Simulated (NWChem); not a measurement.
```
       SMILES  formula  geometry optimised at
-  ----------  -------  ---------------------
A   Cl/C=C/Cl  C2H2Cl2          PBE0/def2-SVP
B     O=S(F)F     SOF2          PBE0/def2-SVP
C     FC(F)Cl   CHClF2          PBE0/def2-SVP
D  FC(F)(F)Cl    CClF3          PBE0/def2-SVP
```

Question: Rank by dipole moment, lowest first, as NWChem gives it at BLYP/def2-TZVPD.

Answer: A (0.00 D), D (0.26 D), C (1.33 D), B (1.59 D)
